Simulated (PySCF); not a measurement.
# C6H8S: runs on many settings

Which settings matter for C6H8S (`CSC1=CC=CC1`)?

The runs use PySCF 2.14.0, with density-fitted response routines of our own; the level of theory stands in each step. All values are computed, except where a source is named. Atoms are numbered from 0 throughout.

### 1 The molecule as given

15 atoms, charge 0, multiplicity 1; geometry from: GFN2-xTB.

Bonds of the start (Å): C0–S1 1.81, S1–C2 1.74, C2–C3 1.35, C3–C4 1.44, C4–C5 1.34, C5–C6 1.49, C6–C2 1.50, C0–H7 1.09, C0–H8 1.09, C0–H9 1.09, C3–H10 1.07, C4–H11 1.08, C5–H12 1.07, C6–H13 1.09, C6–H14 1.09.

### 2 Nuclear shieldings: HF/pcSseg-1

Job settings and geometry (Å):

```
{"job": {"kind": "nmr", "xc": "HF", "basis": "pcSseg-1", "pop": true, "scf": {"conv": 1e-07}}, "charge": 0, "multiplicity": 1}
C     -2.637539     0.367559    -0.556905
S     -1.628770    -1.135426    -0.426587
C     -0.064914    -0.471106    -0.031832
C      0.316249     0.806595     0.161591
C      1.729523     0.826073     0.458780
C      2.215437    -0.422645     0.449041
C      1.113953    -1.381062     0.132750
H     -2.236023     1.005426    -1.338496
H     -2.646620     0.881780     0.399264
H     -3.640073     0.043911    -0.817195
H     -0.294518     1.688443     0.110668
H      2.277744     1.730785     0.653508
H      3.227114    -0.733995     0.631109
H      1.309486    -1.947525    -0.779834
H      0.954537    -2.107244     0.932227
```

Level: GIAO HF/pcSseg-1 NMR shielding, non-relativistic, gas phase.

Launch:

```
$ OMP_NUM_THREADS=1 python probes_run.py task.json out
```

This one command runs all jobs of the session in turn.

The log of the run:

```text
final grid: 121976 points
cycle   1  E = -629.1974274031  dE =  1.933e+00  |g| = 4.673e-01  |ddm| = 3.580e+00
cycle   2  E = -629.2743563378  dE = -7.693e-02  |g| = 1.788e-01  |ddm| = 7.045e-01
cycle   3  E = -629.2832589209  dE = -8.903e-03  |g| = 7.400e-02  |ddm| = 3.005e-01
cycle   4  E = -629.2851710662  dE = -1.912e-03  |g| = 1.593e-02  |ddm| = 1.171e-01
cycle   5  E = -629.2852706489  dE = -9.958e-05  |g| = 5.463e-03  |ddm| = 2.658e-02
cycle   6  E = -629.2852921957  dE = -2.155e-05  |g| = 2.067e-03  |ddm| = 1.383e-02
cycle   7  E = -629.2852957893  dE = -3.594e-06  |g| = 6.823e-04  |ddm| = 6.412e-03
cycle   8  E = -629.2852962014  dE = -4.121e-07  |g| = 3.156e-04  |ddm| = 2.051e-03
cycle   9  E = -629.2852962818  dE = -8.043e-08  |g| = 1.402e-04  |ddm| = 8.763e-04
converged SCF energy = -629.2852962818

GIAO shielding tensors (ppm)
atom      isotropic    diamagn.    paramagn.     s11        s22        s33       span
  0 C      175.353     249.670     -74.317    165.004    172.515    188.541     23.537
  1 S      562.507    1054.701    -492.194    367.476    527.981    792.065    424.590
  2 C       33.425     261.546    -228.121    -76.864     32.003    145.136    221.999
  3 C       65.700     253.171    -187.471    -40.652     78.875    158.877    199.529
  4 C       52.356     254.616    -202.259    -69.345     70.247    156.167    225.512
  5 C       55.774     257.395    -201.621    -65.635     71.990    160.967    226.602
  6 C      152.157     244.787     -92.630    142.722    143.598    170.150     27.428
  7 H       29.750      30.957      -1.207     24.938     27.414     36.898     11.960
  8 H       29.702      30.930      -1.228     24.859     27.333     36.915     12.055
  9 H       29.896      28.764       1.132     24.363     26.762     38.564     14.201
 10 H       26.245      34.184      -7.939     22.986     24.614     31.137      8.151
 11 H       25.521      30.539      -5.018     23.688     24.551     28.324      4.636
 12 H       25.651      30.563      -4.911     23.832     25.922     27.199      3.367
 13 H       29.335      29.512      -0.177     23.868     28.560     35.577     11.709
 14 H       29.315      29.476      -0.161     23.857     28.530     35.557     11.700
```

Wall time 5.5 s (1 thread of AMD EPYC 9R45, shared host); peak memory 0.71 GiB.

Shifts follow as δ = σ(reference) − σ, with reference shieldings (ppm) from runs at the same level and on the same kind of geometry: ¹H TMS 32.15, ¹³C TMS 193.4. The references are single molecules in the gas phase. Atoms listed in one row are averaged.

| atoms | environment | σ (ppm) | δ (ppm) |
| --- | --- | --- | --- |
| C2 | fully substituted alkene carbon | 33.4 | 160.0 |
| C4 | alkene CH | 52.4 | 141.0 |
| C5 | alkene CH | 55.8 | 137.6 |
| C3 | alkene CH | 65.7 | 127.7 |
| C6 | allylic sp3 CH2 | 152.2 | 41.2 |
| C0 | methyl carbon bonded to S | 175.4 | 18.0 |
| H11 | hydrogen on an alkene CH | 25.52 | 6.63 |
| H12 | hydrogen on an alkene CH | 25.65 | 6.50 |
| H10 | hydrogen on an alkene CH | 26.25 | 5.91 |
| H13, H14 | hydrogen on an allylic sp3 CH2 | 29.32 | 2.83 |
| H7, H8, H9 | hydrogen on a methyl carbon bonded to S | 29.78 | 2.37 |
| S1 | sulfide sulfur | 563 | – |

The run also stored atomic charges by several schemes (e):

| atoms | Mulliken | IAO | Hirshfeld | ESP fit |
| --- | --- | --- | --- | --- |
| C0 | -0.33 | -0.45 | -0.10 | -0.26 |
| S1 | 0.03 | 0.15 | 0.00 | -0.21 |
| C2 | -0.32 | -0.11 | -0.04 | -0.03 |
| C3 | -0.10 | -0.20 | -0.09 | 0.00 |
| C4 | -0.07 | -0.14 | -0.07 | -0.34 |
| C5 | -0.20 | -0.16 | -0.07 | -0.22 |
| C6 | -0.05 | -0.23 | -0.07 | 0.00 |

Mayer bond orders: C0–S1 0.97, S1–C2 0.99, C2–C3 1.74, C3–C4 1.07, C4–C5 1.85, C5–C6 1.04, C6–C2 1.00.

Ring of atoms C2, C3, C4, C5, C6: NICS(0) -2.0, NICS(1) -4.7, NICS(1)zz -7.7 ppm (means of both faces).

### 3 J couplings: PBE0/pcSseg-0

Same as in step 2 but for these lines:

```diff
@@ -1,2 +1,2 @@
-{"job": {"kind": "nmr", "xc": "HF", "basis": "pcSseg-1", "pop": true, "scf": {"conv": 1e-07}}, "charge": 0, "multiplicity": 1}
+{"job": {"kind": "j", "xc": "PBE0", "basis": "pcSseg-0", "scf": {"guess": "vsap", "aux": "def2-universal-jkfit"}}, "charge": 0, "multiplicity": 1}
 C     -2.637539     0.367559    -0.556905
```

With the program's defaults for keys left out, this is: PBE0/pcSseg-0 indirect spin-spin coupling, non-relativistic, gas phase.

The log of the run:

```text
final grid: 121976 points
cycle   1  E = -626.2576321710  dE =  2.359e+00  |g| = 3.141e+00  |ddm| = 3.208e+01
cycle   2  E = -595.7326728094  dE =  3.052e+01  |g| = 8.087e+00  |ddm| = 3.984e+01
cycle   3  E = -629.2809221893  dE = -3.355e+01  |g| = 1.878e+00  |ddm| = 2.342e+01
cycle   4  E = -630.0886602581  dE = -8.077e-01  |g| = 6.144e-01  |ddm| = 3.053e+00
cycle   5  E = -630.1839199075  dE = -9.526e-02  |g| = 2.135e-01  |ddm| = 7.265e-01
cycle   6  E = -630.1936004357  dE = -9.681e-03  |g| = 9.266e-02  |ddm| = 3.142e-01
cycle   7  E = -630.1959595602  dE = -2.359e-03  |g| = 4.044e-02  |ddm| = 2.040e-01
cycle   8  E = -630.1964129817  dE = -4.534e-04  |g| = 7.343e-03  |ddm| = 6.760e-02
cycle   9  E = -630.1964255427  dE = -1.256e-05  |g| = 3.628e-03  |ddm| = 1.775e-02
cycle  10  E = -630.1964290536  dE = -3.511e-06  |g| = 9.491e-04  |ddm| = 5.703e-03
cycle  11  E = -630.1964292767  dE = -2.232e-07  |g| = 2.283e-04  |ddm| = 1.337e-03
cycle  12  E = -630.1964292886  dE = -1.182e-08  |g| = 9.093e-05  |ddm| = 3.023e-04
cycle  13  E = -630.1964292906  dE = -2.058e-09  |g| = 2.710e-05  |ddm| = 1.315e-04
cycle  14  E = -630.1964292908  dE = -1.780e-10  |g| = 7.871e-06  |ddm| = 3.905e-05
converged SCF energy = -630.1964292908

Indirect spin-spin couplings (Hz)
  i      j    bonds     total        FC       PSO       DSO        SD
  0 C    1 S    1    -24.010   -25.515     1.469     0.037         -
  0 C    2 C    2     -1.770    -1.563    -0.231     0.024         -
  0 C    3 C    3      5.827     5.947    -0.164     0.044         -
  0 C    4 C    4      0.551     0.580     0.010    -0.039         -
  0 C    6 C    3      4.003     4.106    -0.034    -0.069         -
  0 C    7 H    1    149.531   147.582     1.129     0.820         -
  0 C    8 H    1    149.671   147.719     1.133     0.819         -
  0 C    9 H    1    149.812   147.889     1.143     0.780         -
  0 C   10 H    4      0.616     0.386    -0.099     0.329         -
  0 C   12 H    5      0.607     0.760     0.100    -0.253         -
  0 C   13 H    4     -0.538    -0.346     0.077    -0.270         -
  0 C   14 H    4     -0.547    -0.349     0.080    -0.278         -
  1 S    2 C    1    -30.907   -28.189    -2.776     0.058         -
  1 S    3 C    2     -2.836    -1.281    -1.549    -0.006         -
  1 S    4 C    3     -0.629    -0.571    -0.038    -0.019         -
  1 S    5 C    3      3.010     3.647    -0.620    -0.018         -
  1 S    6 C    2     12.066    12.293    -0.230     0.003         -
  1 S    7 H    2      0.190    -0.051     0.277    -0.037         -
  1 S    8 H    2      0.207    -0.026     0.271    -0.038         -
  1 S    9 H    2      7.798     7.298     0.531    -0.032         -
  1 S   10 H    3     -0.010     0.260    -0.245    -0.025         -
  1 S   13 H    3      0.483     0.447     0.031     0.005         -
  1 S   14 H    3      0.475     0.435     0.036     0.004         -
  2 C    3 C    1    167.588   175.546    -8.264     0.306         -
  2 C    4 C    2      0.524     0.374     0.110     0.040         -
  2 C    5 C    2     17.626    17.759    -0.189     0.056         -
  2 C    6 C    1     89.873    91.382    -1.817     0.308         -
  2 C    7 H    3      1.399     1.451    -0.197     0.145         -
  2 C    8 H    3      1.181     1.251    -0.204     0.134         -
  2 C    9 H    3     10.695    11.109    -0.010    -0.405         -
  2 C   10 H    2     -7.080    -5.551    -1.256    -0.273         -
  2 C   11 H    3     10.301    10.700     0.062    -0.461         -
  2 C   12 H    3      3.373     3.654     0.139    -0.420         -
  2 C   13 H    2     -8.618    -8.652    -0.060     0.094         -
  2 C   14 H    2     -8.623    -8.652    -0.059     0.088         -
  3 C    4 C    1    122.127   124.889    -3.023     0.261         -
  3 C    5 C    2     -5.843    -5.875     0.026     0.006         -
  3 C    6 C    2      9.742    10.010    -0.287     0.019         -
  3 C    7 H    4      0.951     0.857    -0.178     0.272         -
  3 C    8 H    4      0.972     0.883    -0.180     0.269         -
  3 C   10 H    1    181.292   179.423     0.772     1.098         -
  3 C   11 H    2      0.445     1.098    -0.379    -0.274         -
  3 C   12 H    3     12.090    12.552     0.065    -0.526         -
  3 C   13 H    3      2.406     2.776    -0.037    -0.334         -
  3 C   14 H    3      2.509     2.884    -0.038    -0.337         -
  4 C    5 C    1    159.269   168.306    -9.262     0.225         -
  4 C    6 C    2      3.811     4.132    -0.329     0.009         -
  4 C    7 H    5     -0.536    -0.484     0.029    -0.082         -
  4 C    8 H    5     -0.556    -0.500     0.031    -0.087         -
  4 C   10 H    2     -1.157    -0.489    -0.399    -0.269         -
  4 C   11 H    1    181.480   179.986     0.545     0.948         -
  4 C   12 H    2     -5.900    -4.098    -1.317    -0.485         -
  4 C   13 H    3      7.358     7.785    -0.068    -0.359         -
  4 C   14 H    3      7.323     7.751    -0.066    -0.362         -
  5 C    6 C    1     85.335    86.736    -1.650     0.248         -
  5 C    7 H    5      0.370     0.524     0.015    -0.169         -
  5 C    8 H    5      0.377     0.536     0.017    -0.175         -
  5 C    9 H    5      0.200     0.405     0.067    -0.272         -
  5 C   10 H    3      9.454     9.914     0.071    -0.530         -
  5 C   11 H    2     -6.055    -4.269    -1.304    -0.482         -
  5 C   12 H    1    190.404   188.929     0.543     0.932         -
  5 C   13 H    2    -11.698   -11.627     0.011    -0.082         -
  5 C   14 H    2    -11.639   -11.568     0.012    -0.083         -
  6 C    7 H    4     -0.614    -0.473     0.057    -0.199         -
  6 C    8 H    4     -0.621    -0.474     0.060    -0.208         -
  6 C    9 H    4      0.327     0.550     0.096    -0.319         -
  6 C   10 H    3      7.584     7.935     0.141    -0.492         -
  6 C   11 H    3      9.627     9.992     0.148    -0.514         -
  6 C   12 H    2      4.372     4.681    -0.038    -0.272         -
  6 C   13 H    1    135.574   133.032     1.467     1.075         -
  6 C   14 H    1    135.829   133.290     1.465     1.074         -
  7 H    8 H    2    -11.478   -10.250     1.054    -2.282         -
  7 H    9 H    2    -13.465   -12.180     1.066    -2.350         -
  7 H   10 H    5      0.864    -0.335    -0.789     1.988         -
  7 H   12 H    6     -0.665    -0.157     0.348    -0.856         -
  7 H   14 H    5     -0.451     0.316     0.395    -1.162         -
  8 H    9 H    2    -13.430   -12.143     1.070    -2.356         -
  8 H   10 H    5      0.887    -0.345    -0.809     2.041         -
  8 H   12 H    6     -0.684    -0.167     0.352    -0.870         -
  8 H   13 H    5     -0.448     0.323     0.392    -1.163         -
  8 H   14 H    5     -0.172     0.285     0.181    -0.637         -
  9 H   10 H    5     -0.571     0.001     0.288    -0.860         -
  9 H   11 H    6     -0.582    -0.000     0.361    -0.943         -
  9 H   12 H    6     -0.371     0.269     0.376    -1.016         -
  9 H   13 H    5     -0.788    -0.018     0.302    -1.072         -
  9 H   14 H    5     -0.800    -0.017     0.311    -1.094         -
 10 H   11 H    3      2.218     2.552     0.196    -0.531         -
 10 H   12 H    4     -1.126     0.110     0.774    -2.010         -
 10 H   13 H    4     -1.821    -0.700     0.699    -1.820         -
 10 H   14 H    4     -1.815    -0.691     0.701    -1.825         -
 11 H   12 H    3      4.502     5.369     0.170    -1.037         -
 11 H   13 H    4     -2.969    -1.840     0.703    -1.833         -
 11 H   14 H    4     -2.945    -1.814     0.705    -1.837         -
 12 H   13 H    3      1.627     2.105     0.317    -0.796         -
 12 H   14 H    3      1.627     2.104     0.318    -0.795         -
 13 H   14 H    2    -20.016   -19.417     1.081    -1.680         -
```

Run time: 5.3 s. Hardware: 1 thread of AMD EPYC 9R45, shared host.

The basis is not made for couplings: without tight functions at the nuclei these values are rough.

A choice of the couplings up to four bonds, sorted by the number of bonds, with means over like pairs; isotopes 13C, 1H, 33S:

| pair | bonds | J (Hz) | Fermi contact (Hz) | dihedral (°) |
| --- | --- | --- | --- | --- |
| C5–H12 | 1 | 190.4 | 188.9 | – |
| C4–H11 | 1 | 181.5 | 180.0 | – |
| C3–H10 | 1 | 181.3 | 179.4 | – |
| C2–C3 | 1 | 167.6 | 175.5 | – |
| C4–C5 | 1 | 159.3 | 168.3 | – |
| C0–H7 | 1 | 149.7 | 147.7 | – |
| C6–H13 | 1 | 135.7 | 133.2 | – |
| C3–C4 | 1 | 122.1 | 124.9 | – |
| C2–C6 | 1 | 89.9 | 91.4 | – |
| H13–H14 | 2 | -20.0 | -19.4 | – |
| C2–C5 | 2 | 17.6 | 17.8 | – |
| H7–H8 | 2 | -12.8 | -11.5 | – |
| S1–C6 | 2 | 12.1 | 12.3 | – |
| C5–H13 | 2 | -11.7 | -11.6 | – |
| C3–C6 | 2 | 9.7 | 10.0 | – |
| C2–H13 | 2 | -8.6 | -8.7 | – |
| C2–H10 | 2 | -7.1 | -5.6 | – |
| C5–H11 | 2 | -6.1 | -4.3 | – |
| C3–H12 | 3 | 12.1 | 12.6 | 180 |
| C2–H11 | 3 | 10.3 | 10.7 | 180 |
| C6–H11 | 3 | 9.6 | 10.0 | -180 |
| C5–H10 | 3 | 9.5 | 9.9 | -180 |
| C6–H10 | 3 | 7.6 | 7.9 | 180 |
| C4–H13 | 3 | 7.3 | 7.8 | 119 |
| C0–C3 | 3 | 5.8 | 5.9 | 1 |
| H11–H12 | 3 | 4.5 | 5.4 | 0 |
| C2–H7 | 3 | 4.4 | 4.6 | – |
| H11–H13 | 4 | -3.0 | -1.8 | – |
| H10–H13 | 4 | -1.8 | -0.7 | – |
| H10–H12 | 4 | -1.1 | 0.1 | – |

Means hide unlike values in this fixed geometry: C2–H7 from 1.2 to 10.7 Hz. They hold only if the pairs exchange fast.

The spin-dipole term was not solved, so all couplings lack that part.

The response was solved for the nuclei of C, H alone, so couplings that need other nuclei can be missing.

Quadrupole couplings from the field gradients of the same density:

| atom | isotope | eQq/h (MHz) | η |
| --- | --- | --- | --- |
| S1 | 33S | 43.9 | 0.69 |

Joined with the shifts from before (HF/pcSseg-1, unscaled), the couplings predict the line list below for 400 MHz.

¹H NMR δ 6.63 (dtd, J = 4.5, 3.0, 2.2 Hz, 1H), 6.50 (dq, J = 4.5, 1.5 Hz, 1H), 5.91 (qd, J = 2.0, 1.1 Hz, 1H), 2.83 (dt, J = 3.0, 1.7 Hz, 2H), 2.37 (s, 3H). The letters are first-order; like nuclei with unlike couplings give more lines.

(Continued in part 2 of 2.)
